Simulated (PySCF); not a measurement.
# GeN: basis, grid and Hamiltonian, part 3 of 4

PySCF 2.14.0; each run moves one setting of the base script, with the edits that it forces. The steps go on from the part before.

## Step 5: Spin-free X2C on

Edit 3 changes spin-free X2C: off → on.

Input file input.py:

```python
from pyscf import gto, scf

mol = gto.M(
    atom='Ge 0 0 0; N 0 0 2.087',
    basis='aug-cc-pvdz',
    charge=0,
    spin=1,
    verbose=4,
)
mf = scf.UHF(mol)
mf = mf.sfx2c1e()
mf.kernel()
mf.analyze()
print('orbital energies (hartree):', [e[max(0, n-3):n+3].round(4) for e, n in zip(mf.mo_energy, mol.nelec)])
```

The run is started by

```console
$ OMP_NUM_THREADS=1 python input.py
```

What it wrote:

```text
[... 20 set-up lines left out, the same as in an earlier log ...]
******** <class 'pyscf.x2c.sfx2c1e.sfX2C1eUHF'> ********
method = sfX2C1eUHF
[... 14 set-up lines left out, the same as in an earlier log ...]
******** <class 'pyscf.x2c.sfx2c1e.SpinFreeX2CHelper'> ********
approx = 1e
xuncontract = 1
[... 1 set-up line left out, the same as in an earlier log ...]
init E= -2145.59230230583
[... the frontier-level lines of each cycle are left out ...]

cycle= 1 E= -2146.71924149986  delta_E= -1.13  |g|= 0.24  |ddm|= 0.941
cycle= 2 E= -2146.70677828966  delta_E= 0.0125  |g|= 0.325  |ddm|= 0.569
cycle= 3 E= -2146.77310587727  delta_E= -0.0663  |g|= 0.0391  |ddm|= 0.264
cycle= 4 E= -2146.77670823435  delta_E= -0.0036  |g|= 0.027  |ddm|= 0.0802
cycle= 5 E= -2146.77978756923  delta_E= -0.00308  |g|= 0.0281  |ddm|= 0.0597
cycle= 6 E= -2146.77877011182  delta_E= 0.00102  |g|= 0.0267  |ddm|= 0.0189
cycle= 7 E= -2146.77617132058  delta_E= 0.0026  |g|= 0.0201  |ddm|= 0.0902
cycle= 8 E= -2146.77759868936  delta_E= -0.00143  |g|= 0.0116  |ddm|= 0.0872
cycle= 9 E= -2146.77862744855  delta_E= -0.00103  |g|= 0.00921  |ddm|= 0.0773
cycle= 10 E= -2146.77859948035  delta_E= 2.8e-05  |g|= 0.008  |ddm|= 0.0474
cycle= 11 E= -2146.7790958049  delta_E= -0.000496  |g|= 0.00382  |ddm|= 0.0641
cycle= 12 E= -2146.77918063164  delta_E= -8.48e-05  |g|= 0.00186  |ddm|= 0.0357
cycle= 13 E= -2146.77919839626  delta_E= -1.78e-05  |g|= 0.00149  |ddm|= 0.00703
cycle= 14 E= -2146.77921666337  delta_E= -1.83e-05  |g|= 0.00106  |ddm|= 0.0106
cycle= 15 E= -2146.7792333978  delta_E= -1.67e-05  |g|= 0.000527  |ddm|= 0.016
cycle= 16 E= -2146.77923649842  delta_E= -3.1e-06  |g|= 0.000433  |ddm|= 0.00649
cycle= 17 E= -2146.77923685923  delta_E= -3.61e-07  |g|= 0.000433  |ddm|= 0.000638
cycle= 18 E= -2146.77923670949  delta_E= 1.5e-07  |g|= 0.000366  |ddm|= 0.0011
cycle= 19 E= -2146.7792362979  delta_E= 4.12e-07  |g|= 9.2e-05  |ddm|= 0.00286
cycle= 20 E= -2146.7792362932  delta_E= 4.7e-09  |g|= 1.42e-05  |ddm|= 0.000628
cycle= 21 E= -2146.77923629385  delta_E= -6.47e-10  |g|= 7.08e-06  |ddm|= 8.39e-05
Extra cycle  E= -2146.77923629399  delta_E= -1.41e-10  |g|= 5.69e-06  |ddm|= 1.34e-05
converged SCF energy = -2146.77923629399  <S^2> = 0.80373012  2S+1 = 2.0530271
**** SCF Summaries ****
Total Energy =                       -2146.779236293989470
Nuclear Repulsion Energy =              56.797170697690461
One-electron Energy =                -3098.264142764381177
Two-electron Energy =                  894.687735772701103
Two-electron Coulomb Energy =          978.553789554569335
DFT Exchange-Correlation Energy =      -83.866053781868231
**** MO energy ****
                             alpha | beta                alpha | beta
MO #1   energy= -410.158145777793  | -410.15827769858   occ= 1 | 1
MO #2   energy= -53.4993664801724  | -53.4993537982137  occ= 1 | 1
MO #3   energy= -46.9170731803711  | -46.9168913599438  occ= 1 | 1
MO #4   energy= -46.9164066685146  | -46.9159575138826  occ= 1 | 1
MO #5   energy= -46.9145637625874  | -46.9154778569245  occ= 1 | 1
MO #6   energy= -15.6280351654609  | -15.599306915239   occ= 1 | 1
MO #7   energy= -7.46542204434454  | -7.46555699606252  occ= 1 | 1
MO #8   energy= -5.33091757172009  | -5.33023960315876  occ= 1 | 1
MO #9   energy= -5.32684567824634  | -5.32534330867499  occ= 1 | 1
MO #10  energy= -5.31909767110263  | -5.32206952548323  occ= 1 | 1
MO #11  energy= -1.71232288348017  | -1.71180899891694  occ= 1 | 1
MO #12  energy= -1.71157795371935  | -1.71085763567448  occ= 1 | 1
MO #13  energy= -1.70475721369649  | -1.70503187900445  occ= 1 | 1
MO #14  energy= -1.69983834997774  | -1.70020973829625  occ= 1 | 1
MO #15  energy= -1.69941209972804  | -1.70004408958607  occ= 1 | 1
MO #16  energy= -1.00756585310511  | -0.877332040728263 occ= 1 | 1
MO #17  energy= -0.608150664932599 | -0.592640849600156 occ= 1 | 1
MO #18  energy= -0.46475106599231  | -0.341123056775419 occ= 1 | 1
MO #19  energy= -0.387690068318743 | -0.317672794350625 occ= 1 | 1
MO #20  energy= -0.311522879560513 | -0.0320633804197801 occ= 1 | 0
MO #21  energy= -0.0190034424658241 | 0.00266328274352823 occ= 0 | 0
MO #22  energy= -0.00097675546047471 | 0.0449444897743674 occ= 0 | 0
MO #23  energy= 0.0415564762473331 | 0.0662178255873296 occ= 0 | 0
MO #24  energy= 0.064747862772669  | 0.0713481035818417 occ= 0 | 0
MO #25  energy= 0.0733002491446943 | 0.0777828626428012 occ= 0 | 0
MO #26  energy= 0.0743603459962487 | 0.122574532087916  occ= 0 | 0
MO #27  energy= 0.141131470992789  | 0.154417231363638  occ= 0 | 0
MO #28  energy= 0.185675973754351  | 0.18668966569731   occ= 0 | 0
MO #29  energy= 0.191878258345085  | 0.196807514550645  occ= 0 | 0
MO #30  energy= 0.192861809746546  | 0.197404789916295  occ= 0 | 0
MO #31  energy= 0.206535730075655  | 0.232739898662556  occ= 0 | 0
MO #32  energy= 0.233708115358684  | 0.257754556651864  occ= 0 | 0
MO #33  energy= 0.259879602654287  | 0.266896329116717  occ= 0 | 0
MO #34  energy= 0.268394680608446  | 0.305177135966889  occ= 0 | 0
MO #35  energy= 0.30390487358176   | 0.312374986559569  occ= 0 | 0
MO #36  energy= 0.33561360798763   | 0.351202906357963  occ= 0 | 0
MO #37  energy= 0.508097614619659  | 0.510519476565599  occ= 0 | 0
MO #38  energy= 0.514084248952225  | 0.514109300409611  occ= 0 | 0
MO #39  energy= 0.517552121101589  | 0.519523618253324  occ= 0 | 0
MO #40  energy= 0.646491178093511  | 0.649989604821462  occ= 0 | 0
MO #41  energy= 0.687725355418945  | 0.697615065612947  occ= 0 | 0
MO #42  energy= 0.688057039757346  | 0.69776070639633   occ= 0 | 0
MO #43  energy= 0.694752634495626  | 0.708553693663561  occ= 0 | 0
MO #44  energy= 0.71110222465203   | 0.711512201951757  occ= 0 | 0
MO #45  energy= 0.742992818458612  | 0.768890102218485  occ= 0 | 0
MO #46  energy= 0.74353456020012   | 0.769345746225938  occ= 0 | 0
MO #47  energy= 0.854188701108409  | 0.857988157047414  occ= 0 | 0
MO #48  energy= 0.915441350310917  | 0.940636248225908  occ= 0 | 0
MO #49  energy= 0.939525776885464  | 0.944151788502486  occ= 0 | 0
MO #50  energy= 0.98972569955847   | 1.00661139453904   occ= 0 | 0
MO #51  energy= 1.16300579077905   | 1.237068888406     occ= 0 | 0
MO #52  energy= 1.23500941803329   | 1.29344157311076   occ= 0 | 0
MO #53  energy= 1.3937367101125    | 1.42507374268025   occ= 0 | 0
MO #54  energy= 1.88395978597983   | 1.91682716033813   occ= 0 | 0
MO #55  energy= 2.51426742819531   | 2.58620143119119   occ= 0 | 0
MO #56  energy= 2.51961895957407   | 2.58855431643198   occ= 0 | 0
MO #57  energy= 2.57632542864647   | 2.63813472783003   occ= 0 | 0
MO #58  energy= 2.62324205789976   | 2.66353425131245   occ= 0 | 0
MO #59  energy= 2.62659465649494   | 2.66822931538882   occ= 0 | 0

To work with the spin densities directly, `use mulliken_meta_spin()` only printing them here.

 ** Mulliken spin pop alpha/beta on meta-lowdin orthogonal AOs **
 ** Mulliken Spin Density (per AO)  **
spin_pop of  0 Ge 1s        0.00000
spin_pop of  0 Ge 2s        0.00000
spin_pop of  0 Ge 3s        0.00000
spin_pop of  0 Ge 4s        0.01376
spin_pop of  0 Ge 5s       -0.00121
spin_pop of  0 Ge 6s       -0.00045
spin_pop of  0 Ge 2px       0.00000
spin_pop of  0 Ge 2py       0.00000
spin_pop of  0 Ge 2pz      -0.00000
spin_pop of  0 Ge 3px      -0.00000
spin_pop of  0 Ge 3py      -0.00000
spin_pop of  0 Ge 3pz       0.00000
spin_pop of  0 Ge 4px       0.06744
spin_pop of  0 Ge 4py       0.10162
spin_pop of  0 Ge 4pz      -0.17030
spin_pop of  0 Ge 5px       0.00009
spin_pop of  0 Ge 5py       0.00032
spin_pop of  0 Ge 5pz       0.00011
spin_pop of  0 Ge 6px       0.00001
spin_pop of  0 Ge 6py       0.00004
spin_pop of  0 Ge 6pz      -0.00018
spin_pop of  0 Ge 3dxy      0.00001
spin_pop of  0 Ge 3dyz     -0.00001
spin_pop of  0 Ge 3dz^2    -0.00002
spin_pop of  0 Ge 3dxz     -0.00002
spin_pop of  0 Ge 3dx2-y2    0.00001
spin_pop of  0 Ge 4dxy     -0.00003
spin_pop of  0 Ge 4dyz      0.00004
spin_pop of  0 Ge 4dz^2     0.00050
spin_pop of  0 Ge 4dxz      0.00085
spin_pop of  0 Ge 4dx2-y2   -0.00002
spin_pop of  0 Ge 5dxy     -0.00003
spin_pop of  0 Ge 5dyz      0.00011
spin_pop of  0 Ge 5dz^2     0.00069
spin_pop of  0 Ge 5dxz      0.00178
spin_pop of  0 Ge 5dx2-y2   -0.00001
spin_pop of  1 N 1s       -0.00000
spin_pop of  1 N 2s        0.00882
spin_pop of  1 N 3s       -0.00385
spin_pop of  1 N 4s       -0.00050
spin_pop of  1 N 2px       0.70438
spin_pop of  1 N 2py       0.11990
spin_pop of  1 N 2pz       0.15414
spin_pop of  1 N 3px       0.00333
spin_pop of  1 N 3py      -0.00150
spin_pop of  1 N 3pz      -0.00123
spin_pop of  1 N 4px      -0.00004
spin_pop of  1 N 4py      -0.00015
spin_pop of  1 N 4pz       0.00007
spin_pop of  1 N 3dxy     -0.00007
spin_pop of  1 N 3dyz      0.00046
spin_pop of  1 N 3dz^2    -0.00008
spin_pop of  1 N 3dxz      0.00101
spin_pop of  1 N 3dx2-y2   -0.00003
spin_pop of  1 N 4dxy     -0.00003
spin_pop of  1 N 4dyz      0.00010
spin_pop of  1 N 4dz^2    -0.00005
spin_pop of  1 N 4dxz      0.00025
spin_pop of  1 N 4dx2-y2   -0.00001
 ** Mulliken Spin Density (per atom)  **
spin density of  0 Ge =      0.01512
spin density of  1 N =      0.98488
 ** Mulliken pop alpha/beta on meta-lowdin orthogonal AOs **
 ** Mulliken pop       alpha | beta **
pop of  0 Ge 1s        1.00000 | 1.00000
pop of  0 Ge 2s        1.00000 | 1.00000
pop of  0 Ge 3s        0.99996 | 0.99996
pop of  0 Ge 4s        0.94093 | 0.92717
pop of  0 Ge 5s        0.00214 | 0.00335
pop of  0 Ge 6s        0.00040 | 0.00086
pop of  0 Ge 2px       1.00000 | 1.00000
pop of  0 Ge 2py       1.00000 | 1.00000
pop of  0 Ge 2pz       1.00000 | 1.00000
pop of  0 Ge 3px       1.00000 | 1.00000
pop of  0 Ge 3py       1.00000 | 1.00000
pop of  0 Ge 3pz       0.99999 | 0.99999
pop of  0 Ge 4px       0.12825 | 0.06081
pop of  0 Ge 4py       0.31606 | 0.21444
pop of  0 Ge 4pz       0.34866 | 0.51895
pop of  0 Ge 5px       0.00029 | 0.00019
pop of  0 Ge 5py       0.00099 | 0.00067
pop of  0 Ge 5pz       0.00195 | 0.00184
pop of  0 Ge 6px       0.00006 | 0.00005
pop of  0 Ge 6py       0.00022 | 0.00019
pop of  0 Ge 6pz       0.00081 | 0.00099
pop of  0 Ge 3dxy      0.99996 | 0.99995
pop of  0 Ge 3dyz      0.99992 | 0.99993
pop of  0 Ge 3dz^2     0.99981 | 0.99983
pop of  0 Ge 3dxz      0.99993 | 0.99994
pop of  0 Ge 3dx2-y2    0.99996 | 0.99995
pop of  0 Ge 4dxy      0.00004 | 0.00006
pop of  0 Ge 4dyz      0.00199 | 0.00195
pop of  0 Ge 4dz^2     0.00258 | 0.00208
pop of  0 Ge 4dxz      0.00143 | 0.00058
pop of  0 Ge 4dx2-y2    0.00004 | 0.00005
pop of  0 Ge 5dxy      0.00002 | 0.00005
pop of  0 Ge 5dyz      0.00624 | 0.00613
pop of  0 Ge 5dz^2     0.00109 | 0.00040
pop of  0 Ge 5dxz      0.00352 | 0.00174
pop of  0 Ge 5dx2-y2    0.00001 | 0.00003
pop of  1 N 1s        0.99999 | 1.00000
pop of  1 N 2s        0.94458 | 0.93576
pop of  1 N 3s        0.00319 | 0.00704
pop of  1 N 4s        0.00159 | 0.00210
pop of  1 N 2px       0.85770 | 0.15332
pop of  1 N 2py       0.66058 | 0.54067
pop of  1 N 2pz       0.74583 | 0.59169
pop of  1 N 3px       0.00700 | 0.00367
pop of  1 N 3py       0.01145 | 0.01295
pop of  1 N 3pz       0.00345 | 0.00467
pop of  1 N 4px       0.00023 | 0.00027
pop of  1 N 4py       0.00081 | 0.00096
pop of  1 N 4pz       0.00026 | 0.00019
pop of  1 N 3dxy      0.00049 | 0.00056
pop of  1 N 3dyz      0.00142 | 0.00096
pop of  1 N 3dz^2     0.00168 | 0.00177
pop of  1 N 3dxz      0.00128 | 0.00028
pop of  1 N 3dx2-y2    0.00022 | 0.00025
pop of  1 N 4dxy      0.00001 | 0.00004
pop of  1 N 4dyz      0.00032 | 0.00023
pop of  1 N 4dz^2     0.00038 | 0.00043
pop of  1 N 4dxz      0.00031 | 0.00006
pop of  1 N 4dx2-y2    0.00000 | 0.00002
In total            20.00000 | 19.00000
 ** Mulliken atomic charges   ( Nelec_alpha | Nelec_beta ) **
charge of  0Ge =      0.50065  (    15.75723     15.74211 )
charge of  1N =     -0.50065  (     4.24277      3.25789 )
Dipole moment(X, Y, Z, Debye):  0.00000, -0.00000, -4.64162
orbital energies (hartree): [array([-0.4648, -0.3877, -0.3115, -0.019 , -0.001 ,  0.0416]), array([-0.5926, -0.3411, -0.3177, -0.0321,  0.0027,  0.0449])]
```

Run time: 1.3 s. Hardware: 1 thread of Arm Neoverse V2, shared host.

This run: E(SCF) = -2146.779236 Eh, ⟨S²⟩ = 0.804, μ = 4.64 D.

(Continued in part 4 of 4.)
